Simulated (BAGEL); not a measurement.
# B3LYP/6-31G(d) (density fitting with cc-pvqz-jkfit, spherical functions) run of CH8BNSi (SMILES BN(C)[SiH3])

Aim: the energy change on altering one bond length of CH8BNSi at B3LYP/6-31G* (density fitting with cc-pvqz-jkfit, spherical functions), from 2 runs. 

Program for the calculation: BAGEL 1.2.2.

2 further runs of the same task are left out: 2 set aside as unsound or not needed.

**1. The structure to begin with**

CH8BNSi has 12 atoms, charge 0, and is taken as a singlet. As SMILES, `BN(C)[SiH3]`. The shape is that of a PBE0-D4/def2-TZVP optimisation.

Bond lengths: B1–N2 1.396 Å, N2–C3 1.458 Å, N2–Si4 1.751 Å, B1–H5 1.197 Å, B1–H6 1.200 Å, C3–H7 1.090 Å, C3–H8 1.095 Å, C3–H9 1.095 Å, Si4–H10 1.488 Å, Si4–H11 1.479 Å, Si4–H12 1.488 Å. Some angles: B1–N2–C3 121.9°, B1–N2–Si4 122.4°, C3–N2–Si4 115.8°, N2–B1–H5 119.3°, N2–B1–H6 119.3°, N2–C3–H7 109.8°, N2–C3–H8 111.1°, N2–C3–H9 111.1°, N2–Si4–H10 109.3°, N2–Si4–H11 109.3°.

**2. A single-point energy at B3LYP/6-31G(d) (density fitting with cc-pvqz-jkfit, spherical functions)**

Input file input.json:

```json
{ "bagel" : [

{
  "title" : "molecule",
  "basis" : "6-31gs.json",
  "df_basis" : "cc-pvqz-jkfit",
  "angstrom" : true,
  "geometry" : [
    { "atom" : "B", "xyz" : [       0.889800,       0.833600,       1.104200 ] },
    { "atom" : "N", "xyz" : [       0.070800,       0.136300,       0.215000 ] },
    { "atom" : "C", "xyz" : [      -1.362600,      -0.009500,       0.440600 ] },
    { "atom" : "Si", "xyz" : [       0.692900,      -0.617800,      -1.237300 ] },
    { "atom" : "H", "xyz" : [       2.061000,       0.924100,       0.872700 ] },
    { "atom" : "H", "xyz" : [       0.404800,       1.328800,       2.083400 ] },
    { "atom" : "H", "xyz" : [      -1.643400,       0.494400,       1.365400 ] },
    { "atom" : "H", "xyz" : [      -1.938000,       0.428000,      -0.381600 ] },
    { "atom" : "H", "xyz" : [      -1.644100,      -1.064500,       0.520900 ] },
    { "atom" : "H", "xyz" : [       0.397600,      -2.076100,      -1.200500 ] },
    { "atom" : "H", "xyz" : [       2.150200,      -0.383200,      -1.324900 ] },
    { "atom" : "H", "xyz" : [      -0.002200,      -0.049200,      -2.424100 ] }
  ]
},

{ "title" : "ks", "xc_func" : "b3lyp" },

{ "title" : "print", "file" : "orbitals.molden", "orbitals" : true }

]}
```

The basis set 6-31G* is read from a file made from the Basis Set Exchange's data (not shown).

The run is started by

```
BAGEL_NUM_THREADS=1 BAGEL input.json > input.out
```

Log:

```text
* using 1 threads per process

  ===============================================================
  ===============================================================

  *** Geometry ***

  { "atom" : "B", "xyz" : [      1.681478,      1.575276,      2.086636 ] },
  { "atom" : "N", "xyz" : [      0.133793,      0.257570,      0.406291 ] },
  { "atom" : "C", "xyz" : [     -2.574941,     -0.017952,      0.832613 ] },
  { "atom" : "Si", "xyz" : [      1.309391,     -1.167473,     -2.338158 ] },
  { "atom" : "H", "xyz" : [      3.894726,      1.746296,      1.649164 ] },
  { "atom" : "H", "xyz" : [      0.764961,      2.511068,      3.937055 ] },
  { "atom" : "H", "xyz" : [     -3.105576,      0.934281,      2.580232 ] },
  { "atom" : "H", "xyz" : [     -3.662289,      0.808803,     -0.721119 ] },
  { "atom" : "H", "xyz" : [     -3.106899,     -2.011613,      0.984358 ] },
  { "atom" : "H", "xyz" : [      0.751355,     -3.923260,     -2.268616 ] },
  { "atom" : "H", "xyz" : [      4.063289,     -0.724143,     -2.503698 ] },
  { "atom" : "H", "xyz" : [     -0.004157,     -0.092975,     -4.580885 ] },

  Number of auxiliary basis functions:      874

  Since a DF basis is specified, we compute 2- and 3-index integrals:
    o Being stored without compression. Storage requirement is 0.040 GB

  Number of basis functions:       76
  Number of electrons      :       40

    * METHOD: MOLECULE                             1.22

  *** Kohn-Sham DFT ***

    * Removing 22836 points whose weight is below 1.00e-10
    * Grid points: 156036

  === Nuclear Repulsion ===
   161.2137846721

       - DIIS with orbital gradients will be used.

  === KS iteration (b3lyp / 6-31gs.json) ===
      0       -375.43559089          0.18345433           0.71
      1       -385.95253495          0.11763523           0.67
      2       -382.64509746          0.19086871           0.65
      3       -401.71387330          0.11032672           0.66
      4       -409.85433647          0.07779166           0.67
      5       -406.61374390          0.10225425           0.70
      6       -406.77413798          0.10338579           0.66
      7       -402.96623925          0.12696689           0.66
      8       -411.97567347          0.01402443           0.65
      9       -412.03099141          0.00673928           0.65
     10       -412.04855391          0.00277035           0.66
     11       -412.05090693          0.00155897           0.65
     12       -412.05185837          0.00020440           0.65
     13       -412.05187329          0.00002160           0.66
     14       -412.05187347          0.00000824           0.65
     15       -412.05187349          0.00000431           0.66
     16       -412.05187350          0.00000121           0.65
     17       -412.05187350          0.00000036           0.67
     18       -412.05187350          0.00000007           0.67
     19       -412.05187350          0.00000004           0.67
     20       -412.05187350          0.00000001           0.65
    * SCF iteration converged.

    * Permanent dipole moment:
           (    0.492756,     0.254236,     0.260902) a.u.

    * METHOD: KS                                  15.33

    * METHOD: PRINT                                0.01

  ===============================================================
```

Run time: 17 s. Hardware: 1 thread of Intel Xeon Platinum 8259CL at 2.50GHz (Skylake/Cascade Lake), shared host; peak memory 0.57 GiB.

**3. The distorted shape**

Input file job.json:

```json
{ "bagel" : [

{
  "title" : "molecule",
  "basis" : "6-31gs.json",
  "df_basis" : "cc-pvqz-jkfit",
  "angstrom" : true,
  "geometry" : [
    { "atom" : "B", "xyz" : [    1.177477,    0.614867,    1.515267 ] },
    { "atom" : "N", "xyz" : [    0.358477,   -0.082433,    0.626067 ] },
    { "atom" : "C", "xyz" : [   -1.074923,   -0.228233,    0.851667 ] },
    { "atom" : "Si", "xyz" : [    0.980577,   -0.836533,   -0.826233 ] },
    { "atom" : "H", "xyz" : [    2.348677,    0.705367,    1.283767 ] },
    { "atom" : "H", "xyz" : [    0.692477,    1.110067,    2.494467 ] },
    { "atom" : "H", "xyz" : [   -1.355723,    0.275667,    1.776467 ] },
    { "atom" : "H", "xyz" : [   -1.938000,    0.428000,   -0.381600 ] },
    { "atom" : "H", "xyz" : [   -1.356423,   -1.283233,    0.931967 ] },
    { "atom" : "H", "xyz" : [    0.685277,   -2.294833,   -0.789433 ] },
    { "atom" : "H", "xyz" : [    2.437877,   -0.601933,   -0.913833 ] },
    { "atom" : "H", "xyz" : [    0.285477,   -0.267933,   -2.013033 ] }
  ]
},
{
  "title" : "ks",
  "xc_func" : "b3lyp",
  "charge" : 0
},
{
  "title" : "print",
  "file" : "orbitals.molden",
  "orbitals" : true
}

]}
```

The basis set 6-31G* is read from a file made from the Basis Set Exchange's data (not shown).

The run is started by

```
BAGEL_NUM_THREADS=1 BAGEL job.json > job.out
```

Log:

```text
* using 1 threads per process

  ===============================================================
  ===============================================================

  *** Geometry ***

  { "atom" : "B", "xyz" : [      2.225109,      1.161930,      2.863440 ] },
  { "atom" : "N", "xyz" : [      0.677423,     -0.155776,      1.183095 ] },
  { "atom" : "C", "xyz" : [     -2.031310,     -0.431298,      1.609417 ] },
  { "atom" : "Si", "xyz" : [      1.853022,     -1.580818,     -1.561354 ] },
  { "atom" : "H", "xyz" : [      4.438356,      1.332950,      2.425968 ] },
  { "atom" : "H", "xyz" : [      1.308592,      2.097723,      4.713859 ] },
  { "atom" : "H", "xyz" : [     -2.561945,      0.520935,      3.357036 ] },
  { "atom" : "H", "xyz" : [     -3.662289,      0.808803,     -0.721119 ] },
  { "atom" : "H", "xyz" : [     -2.563268,     -2.424959,      1.761162 ] },
  { "atom" : "H", "xyz" : [      1.294986,     -4.336606,     -1.491812 ] },
  { "atom" : "H", "xyz" : [      4.606920,     -1.137489,     -1.726894 ] },
  { "atom" : "H", "xyz" : [      0.539473,     -0.506320,     -3.804081 ] },

  Number of auxiliary basis functions:      874

  Since a DF basis is specified, we compute 2- and 3-index integrals:
    o Being stored without compression. Storage requirement is 0.040 GB

  Number of basis functions:       76
  Number of electrons      :       40

    * METHOD: MOLECULE                             1.34

  *** Kohn-Sham DFT ***

    * Removing 22188 points whose weight is below 1.00e-10
    * Grid points: 156684

  === Nuclear Repulsion ===
   159.4790253778

       - DIIS with orbital gradients will be used.

  === KS iteration (b3lyp / 6-31gs.json) ===
      0       -374.75573454          0.18507499           0.76
      1       -385.77880120          0.11473110           0.71
      2       -381.55999030          0.19030621           0.67
      3       -400.50123358          0.11776897           0.68
      4       -407.68204387          0.10266438           0.69
      5       -404.75003259          0.11025742           0.70
      6       -404.72173924          0.10848968           0.72
      7       -391.35825138          0.16542649           0.65
      8       -411.56066296          0.03331656           0.69
      9       -411.84396960          0.01548636           0.73
     10       -411.96652196          0.00567224           0.67
     11       -411.98065252          0.00127875           0.66
     12       -411.98122615          0.00058589           0.67
     13       -411.98136555          0.00010492           0.66
     14       -411.98136968          0.00003238           0.67
     15       -411.98137014          0.00000598           0.66
     16       -411.98137016          0.00000181           0.71
     17       -411.98137016          0.00000063           0.71
     18       -411.98137016          0.00000062           0.68
     19       -411.98137016          0.00000008           0.67
     20       -411.98137016          0.00000004           0.69
     21       -411.98137016          0.00000001           0.71
    * SCF iteration converged.

    * Permanent dipole moment:
           (    0.232166,     0.340014,     0.082000) a.u.

    * METHOD: KS                                  16.50

    * METHOD: PRINT                                0.01

  ===============================================================
```

Run time: 18 s. Hardware: 1 thread of Intel Xeon Platinum 8259CL at 2.50GHz (Skylake/Cascade Lake), shared host; peak memory 0.57 GiB.

**4. What came out**

At B3LYP/6-31G* (density fitting with cc-pvqz-jkfit, spherical functions):

| quantity | value |
| --- | --- |
| first shape: total energy | -412.05187 Eh |
| first shape: dipole moment | 1.56 D |
| first shape: HOMO energy | -7.56 eV |
| first shape: LUMO energy | 0.31 eV |
| first shape: HOMO–LUMO gap | 7.87 eV |
| distorted shape: total energy | -411.98137 Eh |
| distorted shape: dipole moment | 1.07 D |
| distorted shape: HOMO energy | -7.44 eV |
| distorted shape: LUMO energy | -0.48 eV |
| distorted shape: HOMO–LUMO gap | 6.96 eV |
| energy change with the C3–H8 bond stretched from 1.095 to 1.642 Å | 1.918 eV |

What this shows: With the C3–H8 bond stretched from 1.095 to 1.642 Å the energy rises by 1.92 eV (44 kcal/mol). The first shape isn't relaxed at this level, so the change isn't measured from a minimum.
